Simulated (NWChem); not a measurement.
## Lowest excitation of trans-dichloroethylene (C$_{2}$H$_{2}$Cl$_{2}$)

SMILES: Cl/C=C/Cl
```xyz
6

Cl    -2.1351    -0.3540     0.0000
C     -0.5566     0.3678     0.0000
C      0.5566    -0.3678     0.0000
Cl     2.1351     0.3540     0.0000
H     -0.5510     1.4596     0.0000
H      0.5510    -1.4596     0.0000
```
Charge 0, spin multiplicity 1.

All runs are NWChem calculations. Structure: optimised with B3LYP/def2-SVP, a minimum by its harmonic frequencies.

Basis set: def2-SVP.

The correlated methods keep 12 core orbitals frozen. B3LYP has NWChem's definition, with VWN1-RPA local correlation. Coupled-cluster values serve here as a point of comparison, not as the truth.

### Question
Order these methods by the lowest vertical singlet excitation energy they give, lowest first: CIS, TD-PBE, TD-B3LYP, TDA-CAM-B3LYP, EOM-CCSD.

### Answer
TD-PBE (5.83 eV), TD-B3LYP (6.14 eV), TDA-CAM-B3LYP (6.47 eV), EOM-CCSD (6.87 eV), CIS (7.25 eV)
